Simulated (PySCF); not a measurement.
**Ra2: basis, grid and Hamiltonian**

Aim: see how much the energy and properties of Ra2 depend on the numerical set-up.

Method: each script names its method and basis; program: PySCF 2.14.0.

3 further runs of the same task are left out: 1 for a known fault of the program, 2 that didn't finish.

## (1) The system as given

Ra2: 2 atoms, charge 0, spin multiplicity 1.

Bond lengths: Ra1–Ra2 3.740 Å.

## (2) The run that the others are compared with

The input, input.py:

```python
from pyscf import gto, scf

mol = gto.M(
    atom='Ra 0 0 0; Ra 0 0 3.74',
    basis='jorge-dzp',
    charge=0,
    spin=0,
    symmetry=True,
    verbose=4,
)
mf = scf.UHF(mol)
mf.kernel()
mf.dip_moment()
print('orbital energies (hartree):', [e[max(0, n-3):n+3].round(4) for e, n in zip(mf.mo_energy, mol.nelec)])
```

Started as:

```bash
$ OMP_NUM_THREADS=1 python input.py
```

Its log is not repeated here.

In short: E(SCF) = -46165.359067 Eh, 12 cycles, μ = 0.00 D.

No relativity is included for the heavy element. The bond length is a typed value, not an optimised one.

## (3) Cartesian functions on

Run 1 changes Cartesian functions: off → on.

Changes to input.py since step 2:

```diff
@@ -8,2 +8,3 @@
     symmetry=True,
+    cart=True,
     verbose=4,
```

Started as:

```bash
$ OMP_NUM_THREADS=1 python input.py
```

Standard output, cut to the lines that bear on the results:

```text
[lines on the frontier levels of each cycle are left out]
WARN: This version does not support symmetry Dooh for cartesian GTO basis. Its subgroup D2h is used

PySCF version 2.14.0

[INPUT] verbose = 4
[INPUT] num. atoms = 2
[INPUT] num. electrons = 176
[INPUT] charge = 0
[INPUT] spin (= nelec alpha-beta = 2S) = 0
[INPUT] symmetry True subgroup None
[INPUT] Mole.unit = angstrom
[INPUT] Cartesian GTO integrals (6d 10f)
[INPUT] Symbol           X                Y                Z      unit          X                Y                Z       unit  Magmom
[INPUT]  1 Ra     0.000000000000   0.000000000000   0.000000000000 AA    0.000000000000   0.000000000000   0.000000000000 Bohr   0.0
[INPUT]  2 Ra     0.000000000000   0.000000000000   3.740000000000 AA    0.000000000000   0.000000000000   7.067575705873 Bohr   0.0

nuclear repulsion = 1095.70810731671
point group symmetry = Dooh, use subgroup D2h
symmetry origin: [0.         0.         3.53378785]
symmetry axis x: [1. 0. 0.]
symmetry axis y: [0. 1. 0.]
symmetry axis z: [0. 0. 1.]
num. orbitals of irrep Ag = 30
num. orbitals of irrep B1g = 5
num. orbitals of irrep B2g = 13
num. orbitals of irrep B3g = 13
num. orbitals of irrep Au = 5
num. orbitals of irrep B1u = 30
num. orbitals of irrep B2u = 13
num. orbitals of irrep B3u = 13
number of shells = 40
number of NR pGTOs = 332
number of NR cGTOs = 122
basis = jorge-dzp
ecp = {}

******** <class 'pyscf.scf.uhf_symm.SymAdaptedUHF'> ********
method = SymAdaptedUHF
initial guess = minao
damping factor = 0
level_shift factor = 0
DIIS = <class 'pyscf.scf.diis.CDIIS'>
diis_start_cycle = 1
diis_space = 8
diis_damp = 0
SCF conv_tol = 1e-09
SCF conv_tol_grad = None
SCF max_cycles = 50
direct_scf = True
direct_scf_tol = 1e-13
number electrons alpha = 88  beta = 88
Freeze 0 electrons in irreps []
    176 free electrons in irreps Ag B1g B2g B3g Au B1u B2u B3u
Set gradient conv threshold to 3.16228e-05
init E= -43945.8749367903
cycle= 1 E= -46167.8687123508  delta_E= -2.22e+03  |g|= 4.86  |ddm|= 41.9
cycle= 2 E= -46167.9172858797  delta_E= -0.0486  |g|= 0.0508  |ddm|= 1.67
cycle= 3 E= -46167.9181742575  delta_E= -0.000888  |g|= 0.0077  |ddm|= 0.173
cycle= 4 E= -46167.9182321646  delta_E= -5.79e-05  |g|= 0.00168  |ddm|= 0.0557
cycle= 5 E= -46167.9182371825  delta_E= -5.02e-06  |g|= 0.000452  |ddm|= 0.0114
cycle= 6 E= -46167.9182382028  delta_E= -1.02e-06  |g|= 0.000231  |ddm|= 0.00419
cycle= 7 E= -46167.9182386963  delta_E= -4.93e-07  |g|= 0.000138  |ddm|= 0.00264
cycle= 8 E= -46167.9182389347  delta_E= -2.38e-07  |g|= 3.39e-05  |ddm|= 0.00303
cycle= 9 E= -46167.9182389472  delta_E= -1.24e-08  |g|= 2.51e-05  |ddm|= 0.000572
cycle= 10 E= -46167.9182389614  delta_E= -1.42e-08  |g|= 1.88e-05  |ddm|= 0.000644
cycle= 11 E= -46167.9182389785  delta_E= -1.71e-08  |g|= 5.96e-06  |ddm|= 0.00141
cycle= 12 E= -46167.9182389797  delta_E= -1.19e-09  |g|= 1.67e-06  |ddm|= 0.000412
cycle= 13 E= -46167.9182389796  delta_E= 7.28e-11  |g|= 3.3e-07  |ddm|= 6.86e-05
Extra cycle  E= -46167.9182389795  delta_E= 5.82e-11  |g|= 1.81e-07  |ddm|= 4.21e-06
converged SCF energy = -46167.9182389795  <S^2> = 1.9085178e-11  2S+1 = 1
Dipole moment(X, Y, Z, Debye):  0.00000,  0.00000,  0.00000
orbital energies (hartree): [array([-0.8278, -0.1919, -0.1266,  0.0305,  0.0446,  0.0446]), array([-0.8278, -0.1919, -0.1266,  0.0305,  0.0446,  0.0446])]
```

Run time: 5 s. Hardware: 1 thread of Intel Xeon 6975P-C, shared host.

Result: E(SCF) = -46167.918239 Eh (-69.6386 eV from the base), 13 cycles, μ = 0.00 D.

## (4) Jorge-dzp-dkh (X2C on)

Run 2 changes basis set: jorge-dzp → jorge-dzp-dkh; spin-free X2C: off → on.

Changes to input.py since step 2:

```diff
@@ -4,3 +4,3 @@
     atom='Ra 0 0 0; Ra 0 0 3.74',
-    basis='jorge-dzp',
+    basis='jorge-dzp-dkh',
     charge=0,
@@ -11,2 +11,3 @@
 mf = scf.UHF(mol)
+mf = mf.sfx2c1e()
 mf.kernel()
```

Started as:

```bash
$ OMP_NUM_THREADS=1 python input.py
```

Standard output, cut to the lines that bear on the results:

```text
[lines on the frontier levels of each cycle are left out]
[... 14 set-up lines left out, the same as in an earlier log ...]
point group symmetry = Dooh
[... 4 set-up lines left out, the same as in an earlier log ...]
num. orbitals of irrep A1g = 20
num. orbitals of irrep E1gx = 11
num. orbitals of irrep E1gy = 11
num. orbitals of irrep A1u = 20
num. orbitals of irrep E1uy = 11
num. orbitals of irrep E1ux = 11
num. orbitals of irrep E2gx = 5
num. orbitals of irrep E2gy = 5
num. orbitals of irrep E3gx = 1
num. orbitals of irrep E3gy = 1
num. orbitals of irrep E2uy = 5
num. orbitals of irrep E2ux = 5
num. orbitals of irrep E3uy = 1
num. orbitals of irrep E3ux = 1
[... 1 set-up line left out, the same as in an earlier log ...]
number of NR pGTOs = 286
number of NR cGTOs = 108
basis = jorge-dzp-dkh
[... 2 set-up lines left out, the same as in an earlier log ...]
******** <class 'pyscf.x2c.sfx2c1e.sfX2C1eSymAdaptedUHF'> ********
method = sfX2C1eSymAdaptedUHF
[... 14 set-up lines left out, the same as in an earlier log ...]
******** <class 'pyscf.x2c.sfx2c1e.SpinFreeX2CHelper'> ********
approx = 1e
xuncontract = 1
[... 1 set-up line left out, the same as in an earlier log ...]
    176 free electrons in irreps A1g E1gx E1gy A1u E1uy E1ux E2gx E2gy E3gx E3gy E2uy E2ux E3uy E3ux
[... 1 set-up line left out, the same as in an earlier log ...]
init E= -49911.6620825027
cycle= 1 E= -49923.5818724019  delta_E= -11.9  |g|= 0.261  |ddm|= 2.35
cycle= 2 E= -49923.5942204045  delta_E= -0.0123  |g|= 0.0251  |ddm|= 1.68
cycle= 3 E= -49923.5945300708  delta_E= -0.00031  |g|= 0.0031  |ddm|= 0.0689
cycle= 4 E= -49923.5945483883  delta_E= -1.83e-05  |g|= 0.00101  |ddm|= 0.0522
cycle= 5 E= -49923.5945531067  delta_E= -4.72e-06  |g|= 0.00042  |ddm|= 0.0163
cycle= 6 E= -49923.5945542012  delta_E= -1.09e-06  |g|= 0.000215  |ddm|= 0.00553
cycle= 7 E= -49923.5945546189  delta_E= -4.18e-07  |g|= 9.44e-05  |ddm|= 0.00476
cycle= 8 E= -49923.5945547258  delta_E= -1.07e-07  |g|= 4.06e-05  |ddm|= 0.00241
cycle= 9 E= -49923.5945547481  delta_E= -2.23e-08  |g|= 4.24e-06  |ddm|= 0.00161
cycle= 10 E= -49923.5945547483  delta_E= -1.67e-10  |g|= 1.13e-06  |ddm|= 8.53e-05
Extra cycle  E= -49923.5945547482  delta_E= 5.09e-11  |g|= 5.67e-07  |ddm|= 1.35e-05
converged SCF energy = -49923.5945547482  <S^2> = 2.5210056e-11  2S+1 = 1
Dipole moment(X, Y, Z, Debye): -0.00000,  0.00000,  0.00000
orbital energies (hartree): [array([-0.8452, -0.2074, -0.1361,  0.0695,  0.0815,  0.0815]), array([-0.8452, -0.2074, -0.1361,  0.0695,  0.0815,  0.0815])]
```

It took 3.9 s on 1 thread of Intel Xeon 6975P-C, shared host.

This run: E(SCF) = -49923.594555 Eh, 10 cycles, μ = 0.00 D.

## (5) Spin-free X2C on

Run 3 changes spin-free X2C: off → on.

Changes to input.py since step 2:

```diff
@@ -11,2 +11,3 @@
 mf = scf.UHF(mol)
+mf = mf.sfx2c1e()
 mf.kernel()
```

Started as:

```bash
$ OMP_NUM_THREADS=1 python input.py
```

Standard output, cut to the lines that bear on the results:

```text
[lines on the frontier levels of each cycle are left out]
[... 34 set-up lines left out, the same as in an earlier log ...]
number of NR pGTOs = 288
[... 26 set-up lines left out, the same as in an earlier log ...]
init E= -48445.6244410076
cycle= 1 E= -48794.2742776479  delta_E= -349  |g|= 1.79  |ddm|= 3.77
cycle= 2 E= -48794.3756548267  delta_E= -0.101  |g|= 0.0588  |ddm|= 4.59
cycle= 3 E= -48794.3773601694  delta_E= -0.00171  |g|= 0.00829  |ddm|= 0.181
cycle= 4 E= -48794.3774283188  delta_E= -6.81e-05  |g|= 0.00198  |ddm|= 0.101
cycle= 5 E= -48794.3774345684  delta_E= -6.25e-06  |g|= 0.000555  |ddm|= 0.0202
cycle= 6 E= -48794.3774358266  delta_E= -1.26e-06  |g|= 0.000263  |ddm|= 0.00738
cycle= 7 E= -48794.3774364898  delta_E= -6.63e-07  |g|= 0.000168  |ddm|= 0.00436
cycle= 8 E= -48794.3774369797  delta_E= -4.9e-07  |g|= 6.54e-05  |ddm|= 0.00568
cycle= 9 E= -48794.3774370509  delta_E= -7.12e-08  |g|= 9.59e-06  |ddm|= 0.00291
cycle= 10 E= -48794.3774370515  delta_E= -5.38e-10  |g|= 4.4e-06  |ddm|= 0.000154
Extra cycle  E= -48794.3774370516  delta_E= -1.38e-10  |g|= 2.64e-06  |ddm|= 3.83e-05
converged SCF energy = -48794.3774370516  <S^2> = 2.1688606e-10  2S+1 = 1
Dipole moment(X, Y, Z, Debye):  0.00000, -0.00000, -0.00000
orbital energies (hartree): [array([-0.8484, -0.2004, -0.1318,  0.0555,  0.0664,  0.0664]), array([-0.8484, -0.2004, -0.1318,  0.0555,  0.0664,  0.0664])]
```

It took 4 s on 1 thread of Intel Xeon 6975P-C, shared host.

Outcome: E(SCF) = -48794.377437 Eh, 10 cycles, μ = 0.00 D.

## (6) Crenbl (core potential on)

Run 4 changes basis set: jorge-dzp → crenbl; core potential: off → on. The core potential changes with it: totals don't compare.

Changes to input.py since step 2:

```diff
@@ -4,3 +4,4 @@
     atom='Ra 0 0 0; Ra 0 0 3.74',
-    basis='jorge-dzp',
+    basis='crenbl',
+    ecp={'Ra': 'crenbl'},
     charge=0,
```

Started as:

```bash
$ OMP_NUM_THREADS=1 python input.py
```

Standard output, cut to the lines that bear on the results:

```text
[lines on the frontier levels of each cycle are left out]
[... 4 set-up lines left out, the same as in an earlier log ...]
[INPUT] num. electrons = 20
[... 8 set-up lines left out, the same as in an earlier log ...]
nuclear repulsion = 14.149123286631
[... 5 set-up lines left out, the same as in an earlier log ...]
num. orbitals of irrep A1g = 14
num. orbitals of irrep E1gx = 9
num. orbitals of irrep E1gy = 9
num. orbitals of irrep A1u = 14
num. orbitals of irrep E1uy = 9
num. orbitals of irrep E1ux = 9
num. orbitals of irrep E2gx = 4
num. orbitals of irrep E2gy = 4
num. orbitals of irrep E2uy = 4
num. orbitals of irrep E2ux = 4
number of shells = 28
number of NR pGTOs = 80
number of NR cGTOs = 80
basis = crenbl
ecp = {'Ra': 'crenbl'}
[... 15 set-up lines left out, the same as in an earlier log ...]
number electrons alpha = 10  beta = 10
[... 1 set-up line left out, the same as in an earlier log ...]
    20 free electrons in irreps A1g E1gx E1gy A1u E1uy E1ux E2gx E2gy E2uy E2ux
[... 1 set-up line left out, the same as in an earlier log ...]
init E= -21.9812573281021
cycle= 1 E= -47.382778465756  delta_E= -25.4  |g|= 0.569  |ddm|=   25
cycle= 2 E= -47.4225337057497  delta_E= -0.0398  |g|= 0.0616  |ddm|= 5.46
cycle= 3 E= -47.4242065751545  delta_E= -0.00167  |g|= 0.03  |ddm|= 1.69
cycle= 4 E= -47.4248350566067  delta_E= -0.000628  |g|= 0.00353  |ddm|= 0.355
cycle= 5 E= -47.4248817378119  delta_E= -4.67e-05  |g|= 0.00147  |ddm|= 0.167
cycle= 6 E= -47.4248953609431  delta_E= -1.36e-05  |g|= 0.000546  |ddm|= 0.109
cycle= 7 E= -47.4248983918901  delta_E= -3.03e-06  |g|= 0.000395  |ddm|= 0.0306
cycle= 8 E= -47.4249012931053  delta_E= -2.9e-06  |g|= 0.000294  |ddm|= 0.0378
cycle= 9 E= -47.4249040225305  delta_E= -2.73e-06  |g|= 0.00017  |ddm|= 0.0568
cycle= 10 E= -47.4249049727156  delta_E= -9.5e-07  |g|= 7.76e-05  |ddm|= 0.0446
cycle= 11 E= -47.4249050818035  delta_E= -1.09e-07  |g|= 3.82e-05  |ddm|= 0.0137
cycle= 12 E= -47.4249051014505  delta_E= -1.96e-08  |g|= 1.8e-05  |ddm|= 0.00479
cycle= 13 E= -47.4249051054106  delta_E= -3.96e-09  |g|= 6e-06  |ddm|= 0.00258
cycle= 14 E= -47.4249051056056  delta_E= -1.95e-10  |g|= 1.95e-06  |ddm|= 0.000634
Extra cycle  E= -47.4249051056144  delta_E= -8.78e-12  |g|= 8.63e-07  |ddm|= 8.38e-05
converged SCF energy = -47.4249051056144  <S^2> = 3.3204728e-10  2S+1 = 1
Dipole moment(X, Y, Z, Debye):  0.00000,  0.00000,  0.00000
orbital energies (hartree): [array([-0.8146, -0.2144, -0.1373, -0.0021, -0.0021,  0.0204]), array([-0.8146, -0.2144, -0.1373, -0.0021, -0.0021,  0.0204])]
```

It took 1.1 s on 1 thread of Intel Xeon 6975P-C, shared host.

This run: E(SCF) = -47.424905 Eh, 14 cycles, μ = 0.00 D.

## (7) Comparison

| run | E(SCF) (hartree) | from base (eV) | cycles | gap (eV) | functions |
| --- | --- | --- | --- | --- | --- |
| base | -46165.359067 | 0 | 12 | 4.30 | 108 |
| Cartesian functions on | -46167.918239 | -69.6386 | 13 | 4.27 | 122 |
| jorge-dzp-dkh (X2C on) | -49923.594555 | not comparable | 10 | 5.59 | 108 |
| spin-free X2C on | -48794.377437 | -71539.2343 | 10 | 5.10 | 108 |
| crenbl (core potential on) | -47.424905 | not comparable | 14 | 3.68 | 80 |

Wall time on 1 thread of Intel Xeon 6975P-C, shared host, start-up included: base 4 s; Cartesian functions on 5 s; jorge-dzp-dkh (X2C on) 3.9 s; spin-free X2C on 4 s; crenbl (core potential on) 1.1 s.

What this shows: Of the runs whose energies can be compared, “spin-free X2C on” moves the SCF energy most (-71539.234 eV). Scalar relativity lowers the total energy by 71539.23 eV, nearly all of it in the inner shells; a basis contracted without relativity catches only part of it.
